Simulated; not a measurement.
# Ca3BrCl3: one candidate of a structure search, part 3 of 3

The task: take a trial cell of Ca3BrCl3 to zero force and stress.

DFT PBE, scalar-relativistic, plane waves, PAW. The steps go on from the part before.

### Step 4. Relaxation on the finer mesh

The end of the coarse run is made exact in the group found at a tolerance of 0.06 Å and reduced to its primitive cell.

File input.yaml:

```yaml
crystal:
  lattice:
    - [8.9089077064, 0.0, 0.0]
    - [-4.4544538532, 7.7153403937, 0.0]
    - [0.0, 0.0, 5.4517003411]
  atoms:
    - { symbol: Ca, position: [0.3333333333, 0.6666666667, 0.0] }
    - { symbol: Ca, position: [0.6666666667, 0.3333333333, 0.0] }
    - { symbol: Ca, position: [0.0, 0.0, 0.5] }
    - { symbol: Br, position: [0.0, 0.0, 0.0] }
    - { symbol: Cl, position: [0.5, 0.0, 0.0] }
    - { symbol: Cl, position: [0.0, 0.5, 0.0] }
    - { symbol: Cl, position: [0.5, 0.5, 0.0] }
basis:
  ecutwfc: 420
kpoints:
  mp_grid: { grid: [6, 6, 8] }
hamiltonian:
  xc: pbe
scf:
  occupations: { method: gaussian, width: 0.1 }
output:
  forces: true
  stress: true
  eigenvalues: true
relax:
  adjacent_minimum: "off"
  f_tol: 0.01
  max_steps: 80
  cell: { stress_tol: 0.05 }
```

Launch:

```
dft run input.yaml --threads 1 --pin off --max-ram 2560MiB --backend cpu --events-out ev --progress --plain --runs-dir out
```

What it wrote:

```text
Warning: RAYON_NUM_THREADS=1 ignored (pool sized by the plan → 1); use --threads N
Engine: dft, x86_64-unknown-linux-gnu
Pseudopotentials: kind: paw
Pseudopotential: Ca, paw, valence charge 10, recommended cutoff 420 eV (normal), Ca.paw
Pseudopotential: Br, paw, valence charge 7, recommended cutoff 420 eV (normal), Br.paw
Pseudopotential: Cl, paw, valence charge 7, recommended cutoff 420 eV (normal), Cl.paw
Functional definition: PBE
  parameter kappa = 0.804
  parameter beta = 0.06672455060314922
  exchange = pbe_x(kappa = kappa, mu = beta*pi^2/3)
  correlation = pbe_c(beta = beta)
Crystal: 7 atoms, lattice volume = 374.724 Å³
Basis set: ecut = 420 eV, 7393 PW (Γ), exchange–correlation on 120×120×80 points (8 copies of the dense FFT grid, shifted against one another)
Bands: 36, of which v1, the nominal top of the filled ones, is band 29 counted from 1 (28 counted from 0)
Symmetry: 24 space group operations
Space group: P6/mmm (ITA 191), of the structure as read, at distance tolerance 7.2e-5 Å
k-points: 35 of 288
Non-local potential: Ca, projectors of the file, l = 0: 3, l = 1: 2, l = 2: 2
Non-local potential: Br, projectors of the file, l = 0: 2, l = 1: 2, l = 2: 2
Non-local potential: Cl, projectors of the file, l = 0: 2, l = 1: 2, l = 2: 2
PAW form: soft (Blöchl's): semilocal exchange-correlation on the pseudo side does not see the compensation charge
PAW one-centre angular grid: Ca, 110 points (default); XC on 64 Gauss nodes
PAW one-centre angular grid: Br, 110 points (default); XC on 64 Gauss nodes
PAW one-centre angular grid: Cl, 110 points (default); XC on 64 Gauss nodes
Initial density: superposition of atomic densities (neutral atoms: chi_scale 0, normalization atom), corrected by the library's trained network
Initial wavefunctions: pseudopotential atomic-orbital guess
Functional: x = pbe(κ = 0.804, μ = 0.2195149727645171), c = pbe(β = 0.06672455060314922)
SCF iter   1: F=—  HF=-11482.596919 eV  |F-HF|=—  |Δ(HF+E_count)|=         —  Δρ=2.49e-3  dr2=8.31e-2  ethr=1.77e-3  ⟨swp⟩=14.7  Hψ=8153  notcnv=0
preconditioner: auto → LDOS  [metal: Δε(μ)=0.030 eV  Ē_g=5.967 eV  σ=0.100 eV  W_gap=0.17  n_scr=56 (ndim 8)  ℏωp=9.8 eV  f_vac=0.208  D(μ)=4.92/eV (n_scr^D=26)  β→1.0]
SCF iter   2: F=—  HF=-11482.602046 eV  |F-HF|=—  |Δ(HF+E_count)|=   5.13e-3  Δρ=8.83e-4  dr2=7.31e-3  ethr=1.43e-4  ⟨swp⟩=2.5  Hψ=2163  notcnv=0  defer=46
SCF iter   3: F=—  HF=-11482.604168 eV  |F-HF|=—  |Δ(HF+E_count)|=   2.12e-3  Δρ=6.87e-4  dr2=3.47e-3  ethr=1.26e-5  ⟨swp⟩=2.0  Hψ=2298  notcnv=0  defer=46
SCF iter   4: F=—  HF=-11482.603667 eV  |F-HF|=—  |Δ(HF+E_count)|=   5.00e-4  Δρ=1.56e-4  dr2=3.62e-4  ethr=5.98e-6  ⟨swp⟩=2.0  Hψ=1816  notcnv=0  defer=46
SCF iter   5: F=—  HF=-11482.603670 eV  |F-HF|=—  |Δ(HF+E_count)|=   2.90e-6  Δρ=4.68e-5  dr2=1.15e-5  ethr=6.25e-7  ⟨swp⟩=2.0  Hψ=1682  notcnv=0  defer=46
SCF iter   6: F=—  HF=-11482.603586 eV  |F-HF|=—  |Δ(HF+E_count)|=   8.40e-5  Δρ=1.73e-5  dr2=3.08e-6  ethr=1.98e-8  ⟨swp⟩=2.3  Hψ=2307  notcnv=0  defer=52
SCF iter   7: F=—  HF=-11482.603588 eV  |F-HF|=—  |Δ(HF+E_count)|=   1.19e-6  Δρ=6.49e-6  dr2=3.33e-7  ethr=5.30e-9  ⟨swp⟩=2.0  Hψ=1714  notcnv=0  defer=52
SCF iter   8: F=-11482.603588 eV  HF=-11482.603588 eV  |F-HF|=1.36e-8  |Δ(HF+E_count)|=   1.37e-7  Δρ=2.20e-6  dr2=3.96e-8  ethr=1.72e-10  ⟨swp⟩=18.5  Hψ=6638  notcnv=0
SCF 1 converged in 8 iterations: F = -11482.603588 eV  dr2 = 3.96e-8
relax step   1: F+E_penalty+E_count = -11482.60358776 eV  Δ(F+E_penalty+E_count) = +0.000e0 eV  max|allowed force component| = 2.297e-19 eV/Å  Δτ_max = 0.0000 Å  P = +0.210 GPa  Ω = 374.724 Å³  (8 SCF iters, dr2 threshold 1.00e-7 eV, accepted)
Crystal: 7 atoms, lattice volume = 378.996 Å³
Basis set: ecut = 420 eV, 7429 PW (Γ), exchange–correlation on 120×120×80 points (8 copies of the dense FFT grid, shifted against one another)
Initial density: handed on by an earlier stage of this run
Initial wavefunctions: those handed on with the density
iter 1 solved again at ethr=3.93e-6 eV; its pass at ethr=3.10e-3 eV (dr2=2.28e-3 eV) is discarded
SCF iter   1: F=—  HF=-11482.607986 eV  |F-HF|=—  |Δ(HF+E_count)|=         —  Δρ=4.59e-4  dr2=2.12e-3  ethr=3.93e-6  ⟨swp⟩=2.3  Hψ=6941  notcnv=0
preconditioner: auto → LDOS  [metal: Δε(μ)=0.047 eV  Ē_g=6.019 eV  σ=0.100 eV  W_gap=0.26  n_scr=56 (ndim 8)  ℏωp=9.7 eV  f_vac=0.164  D(μ)=4.52/eV (n_scr^D=26)  β→1.0]
SCF iter   2: F=—  HF=-11482.607222 eV  |F-HF|=—  |Δ(HF+E_count)|=   7.65e-4  Δρ=3.34e-4  dr2=7.06e-4  ethr=3.66e-6  ⟨swp⟩=2.4  Hψ=2279  notcnv=0
SCF iter   3: F=—  HF=-11482.607096 eV  |F-HF|=—  |Δ(HF+E_count)|=   1.26e-4  Δρ=8.29e-5  dr2=5.85e-5  ethr=1.22e-6  ⟨swp⟩=2.0  Hψ=2079  notcnv=0
SCF iter   4: F=—  HF=-11482.607012 eV  |F-HF|=—  |Δ(HF+E_count)|=   8.38e-5  Δρ=3.15e-5  dr2=1.05e-5  ethr=1.01e-7  ⟨swp⟩=2.1  Hψ=1850  notcnv=0
SCF iter   5: F=—  HF=-11482.607015 eV  |F-HF|=—  |Δ(HF+E_count)|=   2.83e-6  Δρ=1.03e-5  dr2=6.67e-7  ethr=1.80e-8  ⟨swp⟩=2.8  Hψ=2231  notcnv=0
SCF iter   6: F=-11482.607016 eV  HF=-11482.607016 eV  |F-HF|=9.86e-8  |Δ(HF+E_count)|=   4.87e-7  Δρ=3.14e-6  dr2=7.61e-8  ethr=3.04e-10  ⟨swp⟩=10.5  Hψ=6111  notcnv=0
SCF 2 converged in 6 iterations: F = -11482.607016 eV  dr2 = 7.61e-8
relax step   2: F+E_penalty+E_count = -11482.60701576 eV  Δ(F+E_penalty+E_count) = -3.428e-3 eV  max|allowed force component| = 1.182e-18 eV/Å  Δτ_max = 0.0000 Å  P = +0.030 GPa  Ω = 378.996 Å³  energy of the carried Pulay correction = -8.350e-5 eV  (6 SCF iters, dr2 threshold 1.76e-7 eV, accepted)
Initial wavefunctions: pseudopotential atomic-orbital guess (no wavefunctions were taken with the density)
iter 1 solved again at ethr=6.92e-7 eV; its pass at ethr=3.10e-3 eV (dr2=4.01e-4 eV) is discarded
SCF iter   1: F=—  HF=-11482.607182 eV  |F-HF|=—  |Δ(HF+E_count)|=         —  Δρ=9.39e-6  dr2=1.32e-7  ethr=6.92e-7  ⟨swp⟩=6.5  Hψ=12137  notcnv=0
eigensolver tolerance schedule: the retry pair's looser diagonalisation over-reported the residual by 3032.28 of it (diagonalisation noise at 2.09 of the residual, at the tolerance the schedule requests for it); recorded, not acted on — ethr = c·dr2/N_el stays at c = 1.0e-1
preconditioner: auto → LDOS  [metal: Δε(μ)=0.047 eV  Ē_g=5.996 eV  σ=0.100 eV  W_gap=0.26  n_scr=56 (ndim 8)  ℏωp=9.7 eV  f_vac=0.161  D(μ)=4.57/eV (n_scr^D=26)  β→1.0]
SCF iter   2: F=—  HF=-11482.607101 eV  |F-HF|=—  |Δ(HF+E_count)|=   8.16e-5  Δρ=3.76e-6  dr2=4.37e-8  ethr=2.28e-10  ⟨swp⟩=3.9  Hψ=3349  notcnv=0
SCF iter   3: F=—  HF=-11482.607101 eV  |F-HF|=—  |Δ(HF+E_count)|=   2.78e-8  Δρ=1.38e-6  dr2=1.24e-8  ethr=7.53e-11  ⟨swp⟩=2.0  Hψ=2189  notcnv=0
SCF iter   4: F=—  HF=-11482.607101 eV  |F-HF|=—  |Δ(HF+E_count)|=   8.24e-8  Δρ=1.18e-6  dr2=3.33e-9  ethr=2.14e-11  ⟨swp⟩=2.0  Hψ=1874  notcnv=0
SCF iter   5: F=—  HF=-11482.607101 eV  |F-HF|=—  |Δ(HF+E_count)|=   8.43e-8  Δρ=6.11e-7  dr2=9.99e-10  ethr=5.73e-12  ⟨swp⟩=2.9  Hψ=2460  notcnv=0
SCF iter   6: F=—  HF=-11482.607101 eV  |F-HF|=—  |Δ(HF+E_count)|=   8.51e-9  Δρ=2.76e-7  dr2=1.93e-10  ethr=1.72e-12  ⟨swp⟩=2.1  Hψ=1768  notcnv=0
SCF iter   7: F=-11482.607101 eV  HF=-11482.607101 eV  |F-HF|=0.00e0  |Δ(HF+E_count)|=  2.47e-10  Δρ=4.74e-8  dr2=4.92e-12  ethr=1.00e-12  ⟨swp⟩=8.5  Hψ=5422  notcnv=0
SCF 3 converged in 7 iterations: F = -11482.607101 eV  dr2 = 4.92e-12
relax step   3: F+E_penalty+E_count = -11482.60710077 eV  Δ(F+E_penalty+E_count) = -8.501e-5 eV  max|allowed force component| = 1.182e-18 eV/Å  Δτ_max = 0.0000 Å  P = +0.030 GPa  Ω = 378.996 Å³  stress off target by 3.60e-2 GPa  SCF on the basis re-selected at this cell (its energy is not comparable with the rows above)  (7 SCF iters)
basis re-selected at this cell: Δ(F+E_penalty+E_count) = -8.501e-5 eV, ΔP = -0.000 GPa vs the last step (what re-selecting the basis moved, of the pressure what is left beyond the Pulay correction that the steps carried, after the strain that the cell walked since its last selection, with what the two solves' SCF thresholds leave and, on support functions, any second-order correction that the steps lacked; it is no measure of the basis error at this ecutwfc). This SCF's stress stands 3.60e-2 GPa from its target on what of the cell is left free (relax.cell.stress_tol is 5.00e-2 GPa) and its largest allowed force component is 1.18e-18 eV/Å (relax.f_tol is 1.00e-2 eV/Å): within both
SCF converged after 7 iterations
Free energy (F): -11482.607101 eV
Harris-Foulkes:  -11482.607101 eV  (|F-HF|=0.00e0)
Internal energy: -11482.584266 eV  (E = F + TS)
E sigma→0 (E₀):  -11482.595684 eV
Entropy (-TS):   -0.022834 eV (-3.262 meV/atom)
Fermi energy:    2.461734 eV
--- Per-component energies (eV) ---
  E_band       = -818.550626
  E_kinetic    = 1446.783992
  E_local      = -4992.192757  (includes V_loc(G=0)·N_el)
  E_nonlocal   = 346.595500
  E_hartree    = 1777.607264
  E_xc         = -994.947833
  E_vxc        = -979.300833  (∫ρ·V_xc dr)
  E_paw        = -6799.435992  (= ΣΔE_a)
  E_vpaw       = -195.651310  (= ΣTr[D̂ρ^β])
  E_aug_tail   = 0.000251  (compensation charges beyond the density's cutoff)
  E_ewald      = -2266.994692
  E_smearing   = -0.022834  (= −TS)
  E_closure    = -0.000000  (closes the sum)
  Σ components = -11482.607101   (vs F -11482.607101, Δ=0.00e0)
--- Forces (eV/Å), atoms counted from 1 ---
  atom   1  Ca    -0.00000000     0.00000000     0.00000000
  atom   2  Ca     0.00000000    -0.00000000    -0.00000000
  atom   3  Ca     0.00000000     0.00000000     0.00000000
  atom   4  Br     0.00000000     0.00000000     0.00000000
  atom   5  Cl    -0.00000000     0.00000000     0.00000000
  atom   6  Cl     0.00000000     0.00000000     0.00000000
  atom   7  Cl     0.00000000    -0.00000000     0.00000000
  max |Σ_I F_I| component: 1.45e-19 eV/Å
--- Stress (GPa, compression-positive) ---
        0.036037       0.000000      -0.000000
        0.000000       0.036037      -0.000000
       -0.000000      -0.000000       0.016934
  P = ⅓ Tr σ = 0.0297 GPa (0.297 kbar)
--- Band table (eV; the first three rows and the last of 35) ---
  k-point 0: bands = ["-40.9730", "-40.7637", "-40.7631", "-22.0168", "-22.0168", "-21.8844", "-21.8226", "-21.8226", "-21.8094", "-21.8085", "-21.7821", "-21.7821", "-14.6593", "-14.4748", "-14.4748", "-14.1717", "-4.1197", "-3.4716", "-3.4716", "-2.9045", "-2.9045", "-2.6788", "-2.6478", "-2.6478", "-2.5498", "-2.4346", "-1.8822", "-1.8822", "1.3940", "2.7967", "3.0983", "3.2853", "3.2853", "3.5347", "3.5347", "3.9509"]
  k-point 1: bands = ["-40.9730", "-40.7637", "-40.7631", "-22.0168", "-22.0168", "-21.8885", "-21.8226", "-21.8226", "-21.8095", "-21.8086", "-21.7821", "-21.7821", "-14.6588", "-14.4745", "-14.4745", "-14.1462", "-4.1167", "-3.4707", "-3.4707", "-2.9024", "-2.9024", "-2.8018", "-2.6636", "-2.6636", "-2.6174", "-2.4334", "-1.8980", "-1.8980", "1.5173", "2.8680", "3.1788", "3.3303", "3.3303", "3.5431", "3.5431", "3.9400"]
  k-point 2: bands = ["-40.9729", "-40.7637", "-40.7631", "-22.0166", "-22.0166", "-21.8986", "-21.8226", "-21.8226", "-21.8099", "-21.8090", "-21.7821", "-21.7821", "-14.6576", "-14.4736", "-14.4736", "-14.0838", "-4.1094", "-3.4686", "-3.4686", "-3.1486", "-2.8977", "-2.8977", "-2.7009", "-2.7009", "-2.6922", "-2.4305", "-1.9350", "-1.9350", "1.8441", "3.0788", "3.3809", "3.4503", "3.4503", "3.4744", "3.4744", "4.0027"]
  k-point 34: bands = ["-40.9729", "-40.7634", "-40.7634", "-22.0164", "-22.0164", "-21.9127", "-21.8230", "-21.8099", "-21.8099", "-21.8024", "-21.8024", "-21.7816", "-14.5646", "-14.5646", "-14.4727", "-13.9943", "-3.7912", "-3.7912", "-3.5913", "-3.4544", "-2.7911", "-2.7671", "-2.7671", "-2.7513", "-2.6628", "-2.6628", "-2.0877", "-2.0877", "2.5628", "3.3145", "3.3145", "3.6986", "3.6986", "3.7173", "4.0402", "4.0402"]
--- Relaxed structure (2 steps of the walk, 2 accepted, 1 SCFs on fresh bases) ---
  F+E_penalty+E_count = -11482.60710077 eV   max|allowed force component| = 1.182e-18 eV/Å   (the final SCF, on the basis selected at the relaxed cell)
  cell:  # Å, volume = 378.9959 Å³
    - [8.949770326329476, 0.0, 7.933043727817097e-35]
    - [-4.474885163164738, 7.750728460637471, -3.9665218639085487e-35]
    - [4.854531960845223e-35, 0.0, 5.463615284045691]
  atoms:
    - { symbol: Ca, position: [0.33333333333333337, 0.6666666666666669, -2.2879919369894165e-35] }
    - { symbol: Ca, position: [0.6666666666666667, 0.33333333333333337, -2.297191713664039e-35] }
    - { symbol: Ca, position: [2.3401050248156105e-35, 3.566049391969791e-36, 0.49999999999999994] }
    - { symbol: Br, position: [-1.2628992338795919e-35, 3.566049391969791e-36, -1.7705044990418909e-35] }
    - { symbol: Cl, position: [0.5, 1.1886831306565965e-35, -2.2345327004552048e-35] }
    - { symbol: Cl, position: [-1.1579125407312862e-69, 0.5, 2.1710163000918606e-34] }
    - { symbol: Cl, position: [0.5, 0.5, -1.1349437651726162e-34] }
```

Wall time 3.3 min (1 thread of AMD EPYC (Zen 3), shared host); peak memory 0.76 GiB.

Relaxation path:

| step | E - E(step 1) (eV/cell) | largest force component (eV/Å) | pressure (GPa) | volume (Å³) |
| --- | --- | --- | --- | --- |
| 1 | 0.0000 | 0.0000 | 0.21 | 374.72 |
| 2 | -0.0034 | 0.0000 | 0.03 | 379.00 |
| 3 | -0.0035 | 0.0000 | 0.03 | 379.00 |

Step 1 is the start. Step 3 repeats the geometry before it on a plane-wave basis chosen anew for that cell, so its energy need not be comparable with the rows above.

|  | before | after | change |
| --- | --- | --- | --- |
| a (Å) | 8.909 | 8.950 | +0.5 % |
| b (Å) | 8.909 | 8.950 | +0.5 % |
| c (Å) | 5.452 | 5.464 | +0.2 % |
| volume (Å³/atom) | 53.53 | 54.14 | +1.1 % |
| shortest distance (Å) | 2.572 | 2.584 | +0.5 % |
| space group (0.01 Å) | P6/mmm | P6/mmm | same |

The run keeps the 24 symmetry operations of the start, so it could not have lowered the symmetry.

### Step 5. Changed: mp_grid.shift [0.5, 0.5, 0.5]

input.yaml, as its differences from that of step 4:

```diff
@@ -2,5 +2,5 @@
   lattice:
-    - [8.9089077064, 0.0, 0.0]
-    - [-4.4544538532, 7.7153403937, 0.0]
-    - [0.0, 0.0, 5.4517003411]
+    - [8.9497703263, 0.0, 0.0]
+    - [-4.4748851632, 7.7507284606, 0.0]
+    - [0.0, 0.0, 5.463615284]
   atoms:
@@ -16,3 +16,3 @@
 kpoints:
-  mp_grid: { grid: [6, 6, 8] }
+  mp_grid: { grid: [6, 6, 8], shift: [0.5, 0.5, 0.5] }
 hamiltonian:
@@ -23,8 +23,3 @@
   forces: true
+  eigenvalues: true
   stress: true
-  eigenvalues: true
-relax:
-  adjacent_minimum: "off"
-  f_tol: 0.01
-  max_steps: 80
-  cell: { stress_tol: 0.05 }
```

Launch:

```
dft run input.yaml --threads 1 --pin off --max-ram 2560MiB --backend cpu --events-out ev --progress --plain --runs-dir out
```

What it wrote (excerpt; [...] marks lines left out):

```text
Warning: crystal.symmetry: narrowed to the stabiliser of the k-point mesh — unitary ops 24 → 8; excluded 16 operations that carry a point of the 6×6×8 mesh (shift [0.5, 0.5, 0.5]) off the mesh (the run samples exactly the mesh kpoints.mp_grid names, as under crystal.symmetry.detect: [...]
Warning: RAYON_NUM_THREADS=1 ignored (pool sized by the plan → 1); use --threads N
[...]
Pseudopotentials: kind: paw
Pseudopotential: Ca, paw, valence charge 10, recommended cutoff 420 eV (normal), Ca.paw
Pseudopotential: Br, paw, valence charge 7, recommended cutoff 420 eV (normal), Br.paw
[...]
  atom   1  Ca    -0.00082617     0.00047699     0.00000000
  atom   2  Ca     0.00082617    -0.00047699     0.00000000
  atom   3  Ca    -0.00000000    -0.00000000     0.00000000
  atom   4  Br     0.00000000     0.00000000     0.00000000
  atom   5  Cl    -0.00000000     0.00000000     0.00000000
  atom   6  Cl    -0.00000000     0.00000000     0.00000000
  atom   7  Cl     0.00000000     0.00000000     0.00000000
[...]
--- Stress (GPa, compression-positive) ---
        0.038691       0.000617       0.000000
        0.000617       0.039404       0.000000
        0.000000       0.000000       0.016198
  P = ⅓ Tr σ = 0.0314 GPa (0.314 kbar)
--- Band table (eV; the first three rows and the last of 48) ---
[...]
```

Run time: 90 s. Hardware: 1 thread of AMD EPYC (Zen 3), shared host; peak memory 0.81 GiB.

| run | ending | energy change | pressure (GPa) | gap (eV) | force (eV/Å) | cycles | time |
| --- | --- | --- | --- | --- | --- | --- | --- |
| step 4 | converged | 0 | 0.0 | 0.00 | 0.00 | - | 3.3 min |
| variant | converged | +0.2 meV/atom | 0.0 | 0.00 | 0.00 | 8 | 90 s |

Changing the k-point mesh leaves the energy as it was (+0.2 meV/atom).

### Step 6. Outcome

This closing draws on all 3 parts. Changes of volume or cell count from the first structure of part 1.

```
                                                              quantity                                                                       value
                                symmetry at the end (tolerance 0.05 Å)                                                space group P6/mmm (No. 191)
                                                     conventional cell  a = 8.950 Å, b = 8.950 Å, c = 5.464 Å, α = 90.00°, β = 90.00°, γ = 120.00°
                                                                volume                                                               54.14 Å³/atom
energy over the elements (uncorrected; H, N, O, F and Cl as molecules)                                                               -1.50 eV/atom
                                                       gap on the mesh                                                                none (metal)
```

In words: The space group P6/mmm (No. 191) is kept, and the volume per atom grows by 83.6 % from the first guess. It lies below the elements, which doesn't yet make it stable: competing phases were not computed in this session. No finished test with a distortion of lower symmetry is shown, so the end may be a saddle point. Spin polarisation is off in the runs that give these values; a magnetic solution could lie lower.
